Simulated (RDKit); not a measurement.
# extended Hückel run of C4H7B (SMILES BC1=C(C)C1)

We compute energy and one-electron properties of C4H7B. Input form: a Python script.

Program for the calculation: RDKit 2026.09.1.

## 1. The system as given

The species is C4H7B (12 atoms), meant as a singlet with charge 0. As SMILES, `BC1=C(C)C1`. The coordinates come from a GFN2-xTB relaxation.

Bond lengths: B1–C2 1.504 Å, C2–C3 1.323 Å, C3–C4 1.463 Å, C2–C5 1.522 Å, C3–C5 1.485 Å, B1–H6 1.172 Å, B1–H7 1.171 Å, C4–H8 1.091 Å, C4–H9 1.089 Å, C4–H10 1.091 Å, C5–H11 1.085 Å, C5–H12 1.085 Å. Some angles: B1–C2–C3 151.1°, B1–C2–C5 146.4°, C3–C2–C5 62.4°, C2–C3–C4 151.6°, C2–C3–C5 65.4°, C4–C3–C5 143.0°, C2–C5–C3 52.2°, C2–B1–H6 119.1°, C2–B1–H7 120.5°, C3–C4–H8 109.7°.

## 2. Energy and one-electron properties at extended Hückel

Input file mol.xyz:

```xyz
12

B     -0.151230     1.933690    -1.123650
C     -0.202050     0.518790    -0.616110
C      0.071960    -0.392790     0.302060
C      0.646560    -0.793980     1.586850
C     -0.660000    -0.908400    -0.882120
H      0.376730     2.754080    -0.474520
H     -0.632410     2.212860    -2.153650
H      0.159350    -0.246560     2.394990
H      0.529440    -1.862740     1.758050
H      1.706890    -0.539150     1.613280
H     -0.134180    -1.513840    -1.612980
H     -1.711050    -1.161960    -0.792190
```

Input file ff.py:

```python
# eht eht with RDKit
import json
import numpy as np
from rdkit import Chem
from rdkit.Chem import AllChem
from rdkit.Chem import rdDetermineBonds
from rdkit.Chem import rdEHTTools

m = Chem.MolFromXYZFile("mol.xyz")
symbols = [a.GetSymbol() for a in m.GetAtoms()]
start = m.GetConformer().GetPositions().copy()

ok, res = rdEHTTools.RunMol(m, keepOverlapAndHamiltonianMatrices=True)
if not ok:
    raise RuntimeError("the extended Hueckel run failed")
eps = np.array(res.GetOrbitalEnergies())
nel = res.numElectrons
homo = (nel + 1) // 2 - 1
print(f"{res.numOrbitals} orbitals, {nel} valence electrons, sum of one-electron energies {res.totalEnergy:.4f} eV")
for i in range(max(0, homo - 3), min(len(eps), homo + 4)):
    print(f"{i + 1:4d} {eps[i]:10.4f} eV", "(HOMO)" if i == homo else "(LUMO)" if i == homo + 1 else "")
q = np.array(res.GetAtomicCharges())
print("Mulliken charges:", " ".join(f"{a}{i + 1}={c:+.3f}" for i, (a, c) in enumerate(zip(symbols, q))))
op = res.GetReducedOverlapPopulationMatrix()
pairs = [(k, i, op[i * (i + 1) // 2 + k]) for i in range(len(symbols)) for k in range(i) if abs(op[i * (i + 1) // 2 + k]) > 0.1]
print("reduced overlap populations above 0.1")
for k, i, p in pairs:
    print(f"  {symbols[k]}{k + 1}-{symbols[i]}{i + 1} {p:7.3f}")
json.dump(dict(symbols=symbols, start=start.tolist(), energy=res.totalEnergy * 23.060548, homo=eps[homo], lumo=eps[homo + 1] if homo + 1 < len(eps) else None, orbital_energies=eps.round(4).tolist(), charges_mulliken=q.tolist(), bond_orders=[[k + 1, i + 1, round(p, 4)] for k, i, p in pairs], nel=nel), open("results.json", "w"))
```

Command:

```sh
$ python ff.py
```

The program printed:

```text
27 orbitals, 26 valence electrons, sum of one-electron energies -452.8869 eV
  10   -14.3685 eV
  11   -13.0490 eV
  12   -12.6004 eV
  13   -12.4584 eV (HOMO)
  14    -9.3008 eV (LUMO)
  15    -5.6612 eV
  16    -2.9446 eV
Mulliken charges: B1=+0.534 C2=-0.346 C3=+0.254 C4=-0.040 C5=-0.119 H6=-0.210 H7=-0.213 H8=+0.044 H9=+0.025 H10=+0.043 H11=+0.014 H12=+0.014
reduced overlap populations above 0.1
  B1-C2   0.948
  C2-C3   1.208
  C3-C4   0.830
  C2-C5   0.576
  C3-C5   0.656
  B1-H6   0.795
  B1-H7   0.797
  C4-H8   0.771
  C4-H9   0.787
  C4-H10   0.772
  C5-H11   0.796
  C5-H12   0.796
```

Wall time 0.14 s (1 thread of Intel Xeon 6975P-C (Granite Rapids), shared host).

Atomic charges (e):

```csv
atom,Mulliken
B1,+0.534
C2,-0.346
C3,+0.254
C4,-0.040
C5,-0.119
H6,-0.210
H7,-0.213
H8,+0.044
H9,+0.025
H10,+0.043
H11,+0.014
H12,+0.014
```

## 3. Results

Level: extended Hückel.

| quantity | value |
| --- | --- |
| sum of orbital energies | -16.64328 Eh |
| HOMO energy | -12.46 eV |
| LUMO energy | -9.30 eV |
| HOMO–LUMO gap | 3.16 eV |
